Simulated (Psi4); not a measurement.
# HF/def2-TZVPPD run of GaH3 (SMILES [GaH3])

What is the vertical singlet–triplet gap of GaH3 at HF/def2-TZVPPD? 

Program for the calculation: Psi4 1.11.

2 further runs of the same task are left out: 1 that didn't finish, 1 set aside as unsound or not needed.

## (1) Starting point

GaH3: 4 atoms, total charge 0, spin state singlet. SMILES: `[GaH3]`. The coordinates come from a PBE0-D4/def2-TZVP relaxation.

Bond lengths: Ga1–H2 1.568 Å, Ga1–H3 1.568 Å, Ga1–H4 1.568 Å. Angles: H2–Ga1–H3 120.0°, H2–Ga1–H4 120.0°, H3–Ga1–H4 120.0°.

## (2) A single-point energy at HF/def2-TZVPPD

Contents of run.py:

```python
import numpy as np
from ase.calculators.psi4 import Psi4
from ase import Atoms

atoms = Atoms(['Ga', 'H', 'H', 'H'], positions=[
    [0.013400, -0.014900, -0.004600],
    [1.252400, 0.343800, 0.887700],
    [-0.552100, -1.477800, -0.009700],
    [-0.658400, 1.088700, -0.893700],
])
calc = Psi4(atoms=atoms, method='hf', basis='def2-TZVPPD', memory='2200MB', num_threads=1, charge=0, multiplicity=1, label='gah3')
calc.psi4.set_options({'puream': True, 'e_convergence': 1e-09, 'd_convergence': 1e-08, 'scf_type': 'pk'})
atoms.calc = calc

print(f'energy: {atoms.get_potential_energy():.6f} eV')
```

The run is started by

```
$ python run.py
```

gah3.dat, cut to the lines that bear on the results:

```text
[...]
  Running in c1 symmetry.
[...]
  Nuclear repulsion =   31.962558411197463
[...]
  Multiplicity = 1
[...]
  Nalpha       = 17
  Nbeta        = 17
[...]
    Number of basis functions: 105
[...]
   @RHF iter   1: -1923.32463528281187   -2.65166e+00   2.85012e-02 DIIS/ADIIS
[...]
   @RHF iter  10: -1924.96418546534915   -1.13687e-12   1.37412e-09 DIIS
[...]
    Orbital Energies [Eh]
    ---------------------
    Doubly Occupied:
       1A   -378.814374     2A    -48.167579     3A    -42.497001
       4A    -42.493325     5A    -42.493324     6A     -6.394173
       7A     -4.490980     8A     -4.483498     9A     -4.483498
      10A     -1.202887    11A     -1.197934    12A     -1.197934
      13A     -1.191316    14A     -1.191315    15A     -0.598691
      16A     -0.428256    17A     -0.428244
[...]
  @RHF Final Energy: -1924.96418546534915
   => Energetics <=
    Nuclear Repulsion Energy =             31.9625584111974632
    One-Electron Energy =               -2750.3448255629909909
    Two-Electron Energy =                 793.4180816864446797
    Total Energy =                      -1924.9641854653491464
[...]
 Multipole Moments:
 ------------------------------------------------------------------------------------
     Multipole            Electronic (a.u.)      Nuclear  (a.u.)        Total (a.u.)
 ------------------------------------------------------------------------------------
 L = 1.  Multiply by 2.5417464519 to convert [e a0] to [Debye]
 Dipole X            :         -0.0026596            0.0016826           -0.0009770
 Dipole Y            :          0.0009371           -0.0005938            0.0003433
 Dipole Z            :          0.0029342           -0.0018805            0.0010537
 Magnitude           :                                                    0.0014774
[...]
```

Standard output:

```text
energy: -52380.943534 eV
```

It took 2.7 s on 1 thread of Intel Xeon 6975P-C (Granite Rapids), shared host; peak memory 0.49 GiB.

## (3) The triplet: energy and forces at UHF/def2-TZVPPD

Contents of job.dat:

```
memory 2200 MB

molecule {
  0 3
  Ga     0.013400    -0.014900    -0.004600
  H      1.252400     0.343800     0.887700
  H     -0.552100    -1.477800    -0.009700
  H     -0.658400     1.088700    -0.893700
  symmetry c1
  no_reorient
  no_com
}

set {
  reference     uhf
  puream        true
  e_convergence 1e-09
  d_convergence 1e-08
  scf_type      pk
  maxiter       100
}

gradient("hf/def2-TZVPPD")
```

The run is started by

```
$ psi4 -n 1 job.dat job.out
```

job.out, cut to the lines that bear on the results:

```text
[...]
  Running in c1 symmetry.
[...]
  Nuclear repulsion =   31.962558411197463
[...]
  Multiplicity = 3
[...]
  Nalpha       = 18
  Nbeta        = 16
[...]
    Number of basis functions: 105
[...]
   @UHF iter   1: -1923.04950675114446   -2.37653e+00   2.88176e-02 DIIS/ADIIS
[...]
   @UHF iter  19: -1924.78249820229394   -4.34284e-11   9.36971e-09 DIIS
[...]
   @S^2 Observed:                2.007321529E+00
[...]
  @UHF Final Energy: -1924.78249820229394
   => Energetics <=
    Nuclear Repulsion Energy =             31.9625584111974632
    One-Electron Energy =               -2749.6028181857400341
    Two-Electron Energy =                 792.8577615722489327
    Total Energy =                      -1924.7824982022939366
  UHF NO Occupations:
  HONO-2 :   16  A 1.9970274
  HONO-1 :   17  A 1.0000000
[...]
 Multipole Moments:
 ------------------------------------------------------------------------------------
     Multipole            Electronic (a.u.)      Nuclear  (a.u.)        Total (a.u.)
 ------------------------------------------------------------------------------------
 L = 1.  Multiply by 2.5417464519 to convert [e a0] to [Debye]
 Dipole X            :         -0.2159636            0.8641718            0.6482082
 Dipole Y            :          1.1451271           -0.9584691            0.1866580
 Dipole Z            :          0.7629796           -0.2991436            0.4638359
 Magnitude           :                                                    0.8186323
[...]
  -Total Gradient:
     Atom            X                  Y                   Z
    ------   -----------------  -----------------  -----------------
       1        0.068285580016     0.019699401218     0.048937777980
       2       -0.040603708618    -0.011720307934    -0.029139754068
       3       -0.014128506960     0.002894032082    -0.012271983201
       4       -0.013553364438    -0.010873125366    -0.007526040711
[...]
```

Wall time 7.8 s (1 thread of Intel Xeon 6975P-C (Granite Rapids), shared host); peak memory 0.46 GiB.

## (4) What came out

Level: HF/def2-TZVPPD.

| quantity | value |
| --- | --- |
| singlet: total energy | -1924.96419 Eh |
| singlet: dipole moment | 0.00 D |
| singlet: HOMO energy | -11.65 eV |
| singlet: LUMO energy | 0.94 eV |
| singlet: HOMO–LUMO gap | 12.59 eV |
| triplet: total energy | -1924.78250 Eh |
| triplet: dipole moment | 2.08 D |
| triplet: HOMO energy (highest over α and β) | -6.09 eV |
| triplet: LUMO energy (lowest over α and β) | -3.05 eV |
| triplet: ⟨S²⟩ | 2.007 |
| triplet: largest force on an atom | 4.437 eV/Å |
| vertical energy of the triplet above the singlet | 4.944 eV |

**Reading.** At this shape the triplet lies 4.94 eV (114 kcal/mol) above the singlet.
